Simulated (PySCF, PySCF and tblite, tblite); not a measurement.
# C7H9NO2: a path driven as a shift of bonds, and NMR exchange, part 2 of 2

PySCF and tblite. Atoms count from 0.

## 10. Shieldings, end: PBE0/pcSseg-1

The job: settings as JSON, then the geometry in Å.

```
{"job": {"kind": "nmr", "xc": "PBE0", "basis": "pcSseg-1", "pop": false}, "charge": 0, "multiplicity": 1}
C     -2.681743     0.510140    -1.272844
C     -2.729983    -0.438142    -0.081628
C     -1.641012    -0.114748     0.948514
N     -0.363250    -0.447581     0.414403
C      0.522158     0.437174     0.276290
C      1.788369     0.149063    -0.272897
C      2.891853    -0.048026    -0.722777
C      4.174434    -0.264610    -1.335863
O      5.020796    -0.894034    -0.511822
O      4.458508     0.077942    -2.453016
H     -1.721084     0.437193    -1.778148
H     -2.826870     1.539771    -0.950431
H     -3.463660     0.261344    -1.986073
H     -3.702915    -0.367873     0.407996
H     -2.586825    -1.464300    -0.421841
H     -1.714163     0.942731     1.256775
H     -1.789059    -0.751204     1.827124
H      0.387826     1.492937     0.567037
H      5.873929    -1.031358    -0.952954
```

The log of the run:

```text
coarse grid: 16416 points
cycle   1  E = -476.4172470262  dE =  1.697e+00  |g| = 9.817e-01  |ddm| = 4.270e+00
cycle   2  E = -476.0080470209  dE =  4.092e-01  |g| = 1.762e+00  |ddm| = 2.726e+00
cycle   3  E = -476.5822696698  dE = -5.742e-01  |g| = 3.520e-01  |ddm| = 2.035e+00
cycle   4  E = -476.6055619125  dE = -2.329e-02  |g| = 9.287e-02  |ddm| = 3.386e-01
cycle   5  E = -476.6068855997  dE = -1.324e-03  |g| = 2.791e-02  |ddm| = 8.489e-02
cycle   6  E = -476.6070536255  dE = -1.680e-04  |g| = 9.986e-03  |ddm| = 3.736e-02
cycle   7  E = -476.6070721259  dE = -1.850e-05  |g| = 4.300e-03  |ddm| = 1.068e-02
cycle   8  E = -476.6070759067  dE = -3.781e-06  |g| = 1.048e-03  |ddm| = 3.793e-03
final grid: 160216 points
cycle   9  E = -476.6863771304  dE = -3.391e-05  |g| = 1.284e-02  |ddm| = 7.573e-02
cycle  10  E = -476.6863289616  dE =  4.817e-05  |g| = 2.060e-02  |ddm| = 2.984e-02
cycle  11  E = -476.6864082898  dE = -7.933e-05  |g| = 3.512e-03  |ddm| = 1.952e-02
cycle  12  E = -476.6864106548  dE = -2.365e-06  |g| = 5.058e-04  |ddm| = 2.797e-03
cycle  13  E = -476.6864106951  dE = -4.023e-08  |g| = 1.942e-04  |ddm| = 4.394e-04
cycle  14  E = -476.6864107012  dE = -6.105e-09  |g| = 9.481e-05  |ddm| = 1.907e-04
cycle  15  E = -476.6864107032  dE = -1.996e-09  |g| = 3.105e-05  |ddm| = 9.891e-05
cycle  16  E = -476.6864107034  dE = -2.257e-10  |g| = 7.292e-06  |ddm| = 2.698e-05
converged SCF energy = -476.6864107034

GIAO shielding tensors (ppm)
atom      isotropic    diamagn.    paramagn.     s11        s22        s33       span
  0 C      173.368     247.971     -74.603    159.248    175.033    185.822     26.575
  1 C      159.943     247.422     -87.479    154.786    155.913    169.131     14.344
  2 C      118.286     247.666    -129.380     98.751    110.904    145.202     46.451
  3 N     -170.619     331.728    -502.347   -603.797   -164.102    256.042    859.839
  4 C       41.713     263.031    -221.318    -60.003     71.520    113.621    173.624
  5 C       94.427     250.694    -156.267      8.823     24.280    250.177    241.354
  6 C       99.599     252.053    -152.453     29.435     39.183    230.180    200.745
  7 C       28.631     253.106    -224.475    -76.001     78.941     82.953    158.954
  8 O      118.893     388.693    -269.800    -38.266    146.180    248.767    287.033
  9 O     -124.423     401.252    -525.675   -378.057   -254.601    259.389    637.446
 10 H       30.897      31.934      -1.037     25.895     30.703     36.093     10.198
 11 H       31.301      29.922       1.379     27.723     28.815     37.365      9.642
 12 H       30.611      27.488       3.124     26.068     27.848     37.918     11.850
 13 H       30.030      28.453       1.577     25.377     28.485     36.228     10.851
 14 H       29.652      30.510      -0.858     25.917     27.837     35.203      9.286
 15 H       28.638      31.732      -3.094     25.662     28.173     32.080      6.418
 16 H       27.085      29.978      -2.893     23.788     25.778     31.687      7.899
 17 H       23.883      32.141      -8.258     22.306     23.510     25.832      3.526
 18 H       25.277      25.284      -0.007     19.889     22.491     33.452     13.563
```

It took 66 s on 1 thread of Arm Neoverse N1, shared host; peak memory 1 GiB.

In short: HOMO -7.82 eV, LUMO -1.77 eV; dipole 2.26 D.

## 11. Barriers, rates and exchange

The job: settings as JSON, then the geometry in Å.

```
{"job": {"smiles": "CCC/N=C/C#CC(=O)O", "charge": 0, "mult": 1, "motion": "shift", "what": "1,3-shift across a carboxyl group", "atoms": [18, 9, 8], "drives": [{"terms": [["d", [18, 9], 1], ["d", [18, 8], -1]], "neg": true, "n": 14}], "study": "path", "level": {"kind": "nmr", "xc": "PBE0", "basis": "pcSseg-1"}, "fields": [60, 90, 100], "first": 0, "seed": 307, "kind": "path"}, "charge": 0, "multiplicity": 1}
C     -2.555683     0.519787    -1.346932
C     -2.722986    -0.408766    -0.150949
C     -1.692050    -0.116939     0.945747
N     -0.392218    -0.476436     0.487336
C      0.526564     0.383123     0.437026
C      1.820152     0.072712    -0.029606
C      2.934997    -0.127910    -0.448857
C      4.285986    -0.386559    -0.867858
O      5.212380    -0.538371    -0.116627
O      4.392860    -0.434147    -2.201533
H     -1.570415     0.393128    -1.790444
H     -2.669303     1.559582    -1.045446
H     -3.303921     0.298959    -2.104087
H     -3.722109    -0.291484     0.272514
H     -2.601801    -1.444234    -0.470567
H     -1.758462     0.940304     1.256980
H     -1.909502    -0.754326     1.809157
H      0.403515     1.433514     0.751596
H      5.312192    -0.612688    -2.454965
```

The log of the run:

```text
stationary points (kcal/mol above the start)
  n  kind          group   xTB      DFT    lowest mode
  0  minimum      C1       0.00     0.00      13.9
  1  saddle       C1      34.07    33.92   -1778.4
  2  minimum      C1      -0.03     0.02      14.1

GFN2-xTB energies: T/K, barrier G, reaction G (kcal/mol), k forward, k back (1/s)
 150.00    31.02    -0.02   1.98e-33   1.88e-33
 200.00    31.03    -0.01    5.2e-22   5.03e-22
 250.00    31.04    -0.01   3.82e-15   3.74e-15
 298.15    31.06    -0.01   1.05e-10   1.04e-10
 350.00    31.10    -0.00   2.77e-07   2.75e-07
 400.00    31.15    -0.00   7.98e-05   7.97e-05
 500.00    31.27     0.01      0.223      0.225

PBE0/pcSseg-1 + D3(BJ) energies: T/K, barrier G, reaction G (kcal/mol), k forward, k back (1/s)
 150.00    30.87     0.03   3.28e-33   3.58e-33
 200.00    30.88     0.03   7.59e-22   8.16e-22
 250.00    30.89     0.03   5.16e-15   5.51e-15
 298.15    30.91     0.04   1.36e-10   1.44e-10
 350.00    30.95     0.04   3.43e-07   3.63e-07
 400.00    31.00     0.04   9.64e-05   0.000102
 500.00    31.12     0.05       0.26      0.273
```

Barriers by level (kcal/mol; entropies in cal/(mol K)). Zero-point and thermal terms come from xTB in every row. ΔG‡ leaves symmetry out; the rate counts one path; effective ΔG‡, where given, is the barrier that would give that rate by Eyring's equation alone:

```
                 level    ΔE‡  with zero-point    ΔH‡   ΔS‡  ΔG‡ (298 K)  ΔE of reaction  k at 298 K (1/s)  effective ΔG‡
              GFN2-xTB  34.07            31.03  30.88  -0.6        31.06           -0.02             1e-10          31.06
PBE0/pcSseg-1 + D3(BJ)  33.92            30.88  30.73  -0.6        30.91            0.02           1.4e-10          30.91
```

Sites that the driver pairs across this motion, and where their lines would merge (no couplings; faster rotations or exchange between molecules can average them sooner):

```
nucleus        sites: shielding (ppm)  proton frequency (MHz)  spread (Hz)  coalescence (K)  lines at 298 K
    ¹⁷O   O9: 118.8; O9 (end): -124.4                      60         1979              719               –
    ¹⁷O   O9: 118.8; O9 (end): -124.4                      90         2969              732               –
    ¹⁷O   O9: 118.8; O9 (end): -124.4                     100         3299              736               –
    ¹⁷O   O8: -124.1; O8 (end): 118.9                      60         1977              719               –
    ¹⁷O   O8: -124.1; O8 (end): 118.9                      90         2966              732               –
    ¹⁷O   O8: -124.1; O8 (end): 118.9                     100         3295              736               –
    ¹⁵N  N3: -170.0; N3 (end): -170.6                      60            4              556               –
    ¹⁵N  N3: -170.0; N3 (end): -170.6                      90            6              566               –
    ¹⁵N  N3: -170.0; N3 (end): -170.6                     100            6              568               –
```

Rows that set an atom against itself at the end compare its shielding in the two forms.

Lines of quadrupolar nuclei are broad, so their coalescence could hardly be seen.

## 12. Results

This closing draws on all 2 parts.

| quantity | value |
| --- | --- |
| barrier (PBE0/pcSseg-1 + D3(BJ)) | ΔE‡ 33.9, ΔG‡(298 K) 30.9 kcal/mol |
| barrier (GFN2-xTB) | ΔE‡ 34.1 kcal/mol |
| rate at 298 K | 1.4e-10 s⁻¹ |
| end of the path | 0.0 kcal/mol from the start |

What this shows: The barrier is 33.9 kcal/mol at the DFT level (xTB: 34.1); with thermal terms and the count of paths the DFT value gives a rate of 1.4e-10 s⁻¹ at 298 K. An error of 1.4 kcal/mol changes that rate tenfold. The moving atom is hydrogen and the barrier is narrow, so tunnelling, which is left out, should speed the exchange.
